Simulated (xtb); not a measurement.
# C2H6FNSi (SMILES FC/C=N\[SiH3]) at GFN0-xTB, part 2 of 2

xtb 6.7.1. The steps go on from the part before.

### 3 The triplet, same level

input.xyz

```xyz
11

F     -1.78688     1.13453    -1.88459
C     -0.94311     0.84849    -0.84514
C     -0.41302    -0.55302    -0.93720
N      0.37233    -1.09786    -0.13578
Si     1.13683    -0.53967     1.31313
H     -1.50602     0.98399     0.08607
H     -0.11999     1.57214    -0.87743
H     -0.77127    -1.11757    -1.79962
H      1.93964    -1.68630     1.71805
H      1.96075     0.64200     1.04463
H      0.13074    -0.18672     2.31788
```

On the command line:

```console
xtb --uhf 2 --grad --gfn 0 -- input.xyz > input.out 2> xtb.err
```

The log of the run:

```text
* xtb version 6.7.1
   ID    Z sym.   atoms
    1    9 F      1
    2    6 C      2, 3
    3    7 N      4
    4   14 Si     5
    5    1 H      6-11

           -------------------------------------------------
          |                Calculation Setup                |
           -------------------------------------------------

          program call               : xtb --uhf 2 --grad --gfn 0 -- input.xyz
          coordinate file            : input.xyz
          omp threads                :                     1

           -------------------------------------------------
          |                 G F N 0 - x T B                 |
           -------------------------------------------------

      * Hamiltonian:
        H0-scaling (s, p, d)           2.000000    2.486800    2.270000
        zeta-weighting                 1.000000
      * Dispersion:
        s8                             2.850000
        a1                             0.800000
        a2                             4.600000
        s9                             0.000000
      * Repulsion:
        kExp                           1.500000
        rExp                           1.000000
      * Coulomb:
        alpha                          0.000000
        third order                    atomic
        anisotropic                    false
      * Polar bond correction:
        rad-shift                      0.053700
        strength                      -0.012900
        en-exp                         3.484700
        en-scale                       0.509700

          ...................................................
          :                      SETUP                      :
          :.................................................:
          :  # basis functions                  38          :
          :  # atomic orbitals                  37          :
          :  # shells                           23          :
          :  # electrons                        30          :
          :  electronic temp.          300.0000000     K    :
          :  accuracy                    1.0000000          :
          :  -> integral cutoff          0.2500000E+02      :
          :  -> integral neglect         0.1000000E-07      :
          ...................................................
  Checking positiv definite overlap ...  done.

         #    Occupation            Energy/Eh            Energy/eV
      -------------------------------------------------------------
         1        2.0000           -0.8150911             -22.1798
       ...           ...                  ...                  ...
        10        2.0000           -0.4787965             -13.0287
        11        2.0000           -0.4749511             -12.9241
        12        2.0000           -0.4724603             -12.8563
        13        2.0000           -0.4436149             -12.0714
        14        1.9997           -0.4326571             -11.7732
        15        1.0003           -0.4171800             -11.3520
        16        1.0000           -0.2939087              -7.9977 (HOMO)
        17                         -0.2212591              -6.0208 (LUMO)
        18                         -0.2143938              -5.8340
        19                         -0.2090382              -5.6882
        20                         -0.1385955              -3.7714
        21                         -0.1055013              -2.8708
       ...                                ...                  ...
        37                          0.8042942              21.8860
      -------------------------------------------------------------
                  HL-Gap            0.0726495 Eh            1.9769 eV
             Fermi-level            0.0000000 Eh            0.0000 eV

 EHT (total)                   0 d,  0 h,  0 min,  0.003 sec
 EHT setup                      ...        0 min,  0.000 sec (  2.051%)
 Coordination number            ...        0 min,  0.000 sec (  1.041%)
 EEQ model density              ...        0 min,  0.000 sec (  1.424%)
 D4 Dispersion                  ...        0 min,  0.000 sec (  4.305%)
 Integral evaluation            ...        0 min,  0.001 sec ( 31.267%)
 Cholesky factorization         ...        0 min,  0.000 sec (  1.265%)
 Zeroth order Hamiltonian       ...        0 min,  0.000 sec ( 12.451%)
 Gradient calculation           ...        0 min,  0.001 sec ( 41.731%)

         :::::::::::::::::::::::::::::::::::::::::::::::::::::
         ::                     SUMMARY                     ::
         :::::::::::::::::::::::::::::::::::::::::::::::::::::
         :: total energy             -16.094798893061 Eh    ::
         :: gradient norm              0.156717564706 Eh/a0 ::
         :: HOMO-LUMO gap              1.976894721098 eV    ::
         ::.................................................::
         :: H0 energy                -16.116894473923 Eh    ::
         :: repulsion energy           0.176283791238 Eh    ::
         :: electrostat energy        -0.128440243017 Eh    ::
         :: -> Gsolv                   0.000000000000 Eh    ::
         ::    -> Gsasa                0.000000000000 Eh    ::
         ::    -> Gshift               0.000000000000 Eh    ::
         :: dispersion energy         -0.002702379877 Eh    ::
         :: short-range corr.         -0.023045587482 Eh    ::
         :: add. restraining           0.000000000000 Eh    ::
         :: total charge               0.000000000000 e     ::
         :::::::::::::::::::::::::::::::::::::::::::::::::::::

           -------------------------------------------------
          |                Property Printout                |
           -------------------------------------------------

    * Orbital Energies and Occupations

         #    Occupation            Energy/Eh            Energy/eV
      -------------------------------------------------------------
         1        2.0000           -0.8150911             -22.1798
       ...           ...                  ...                  ...
         4        2.0000           -0.6050506             -16.4643
         5        2.0000           -0.5822217             -15.8431
         6        2.0000           -0.5438988             -14.8002
         7        2.0000           -0.5318170             -14.4715
         8        2.0000           -0.5120760             -13.9343
         9        2.0000           -0.4881036             -13.2820
        10        2.0000           -0.4787965             -13.0287
        11        2.0000           -0.4749511             -12.9241
        12        2.0000           -0.4724603             -12.8563
        13        2.0000           -0.4436149             -12.0714
        14        1.9997           -0.4326571             -11.7732
        15        1.0003           -0.4171800             -11.3520
        16        1.0000           -0.2939087              -7.9977 (HOMO)
        17                         -0.2212591              -6.0208 (LUMO)
        18                         -0.2143938              -5.8340
        19                         -0.2090382              -5.6882
        20                         -0.1385955              -3.7714
        21                         -0.1055013              -2.8708
        22                         -0.1012388              -2.7548
        23                         -0.1011108              -2.7514
        24                         -0.0982717              -2.6741
        25                         -0.0786280              -2.1396
        26                         -0.0398649              -1.0848
        27                         -0.0195715              -0.5326
       ...                                ...                  ...
        37                          0.8042942              21.8860
      -------------------------------------------------------------
                  HL-Gap            0.0726495 Eh            1.9769 eV
             Fermi-level            0.0000000 Eh            0.0000 eV

     #   Z          covCN         q      C6AA      α(0)
     1   9 F        0.784    -0.230    11.597     3.923
     2   6 C        3.610     0.026    23.000     6.997
     3   6 C        2.868     0.306    23.023     7.840
     4   7 N        1.733    -0.838    47.025    10.183
     5  14 Si       3.631     0.648   132.863    21.341
     6   1 H        0.924     0.080     1.976     2.198
     7   1 H        0.924     0.080     1.975     2.198
     8   1 H        0.924     0.107     1.719     2.050
     9   1 H        0.920    -0.039     3.837     3.064
    10   1 H        0.918    -0.071     4.654     3.374
    11   1 H        0.918    -0.070     4.622     3.363

 Mol. C6AA /au·bohr⁶  :       1715.700581
 Mol. C8AA /au·bohr⁸  :      52656.728773
 Mol. α(0) /au        :         66.530008

Wiberg/Mayer (AO) data.
largest (>0.10) Wiberg bond orders for each atom

 ---------------------------------------------------------------------------
     #   Z sym  total        # sym  WBO       # sym  WBO       # sym  WBO
 ---------------------------------------------------------------------------
     1   9 F    1.385 --     2 C    1.003     4 N    0.219
     2   6 C    3.845 --     1 F    1.003     7 H    0.951     6 H    0.951
                             3 C    0.864
     3   6 C    3.543 --     4 N    1.561     8 H    0.919     2 C    0.864
                             5 Si   0.132
     4   7 N    2.974 --     3 C    1.561     5 Si   1.060     1 F    0.219
     5  14 Si   3.933 --     4 N    1.060     9 H    0.894    10 H    0.886
                            11 H    0.886     3 C    0.132
     6   1 H    1.014 --     2 C    0.951
     7   1 H    1.015 --     2 C    0.951
     8   1 H    0.999 --     3 C    0.919
     9   1 H    0.907 --     5 Si   0.894
    10   1 H    0.909 --     5 Si   0.886
    11   1 H    0.909 --     5 Si   0.886
 ---------------------------------------------------------------------------

Topologies differ in total number of bonds
Writing topology from bond orders to xtbtopo.mol

 dipole moment from electron density (au)
     X       Y       Z
  -1.0578   1.5547  -0.5800  total (Debye):    5.002

           -------------------------------------------------
          | TOTAL ENERGY              -16.094798893061 Eh   |
          | GRADIENT NORM               0.156717564706 Eh/α |
          | HOMO-LUMO GAP               1.976894721098 eV   |
           -------------------------------------------------

------------------------------------------------------------------------
------------------------------------------------------------------------
 total:
 * wall-time:     0 d,  0 h,  0 min,  0.014 sec
 *  cpu-time:     0 d,  0 h,  0 min,  0.014 sec
 * ratio c/w:     1.000 speedup
 SCF:
 * wall-time:     0 d,  0 h,  0 min,  0.003 sec
 *  cpu-time:     0 d,  0 h,  0 min,  0.003 sec
 * ratio c/w:     1.000 speedup
```

Standard error:

```text
normal termination of xtb
```

Wall time 0.038 s (1 thread of Intel Xeon Platinum 8259CL at 2.50GHz (Skylake/Cascade Lake), shared host).

### 4 Outcome

What follows sums up all 2 parts.

Level: GFN0-xTB.

```
                                        quantity         value
                           singlet: total energy  -16.21807 Eh
                          singlet: dipole moment        1.97 D
                            singlet: HOMO energy     -11.35 eV
                            singlet: LUMO energy      -8.00 eV
                          singlet: HOMO–LUMO gap       3.35 eV
                      singlet: dispersion energy  -7.10 kJ/mol
               singlet: largest force on an atom    1.823 eV/Å
         singlet: mean polarisability (D4 model)    66.5 bohr³
                           triplet: total energy  -16.09480 Eh
                          triplet: dipole moment        5.00 D
            triplet: HOMO energy (partly filled)      -8.00 eV
                            triplet: LUMO energy      -6.02 eV
                      triplet: dispersion energy  -7.10 kJ/mol
               triplet: largest force on an atom    5.460 eV/Å
         triplet: mean polarisability (D4 model)    66.5 bohr³
vertical energy of the triplet above the singlet      3.354 eV
```

**Reading.** The method runs without spin polarisation, so open shells lack the exchange term that lowers high spin: such gaps come out too high and can have the wrong sign. The largest force (singlet) is 1.82 eV/Å: the shape isn't a stationary point for this species at this level. At this shape the triplet lies 3.35 eV (324 kJ/mol) above the singlet.
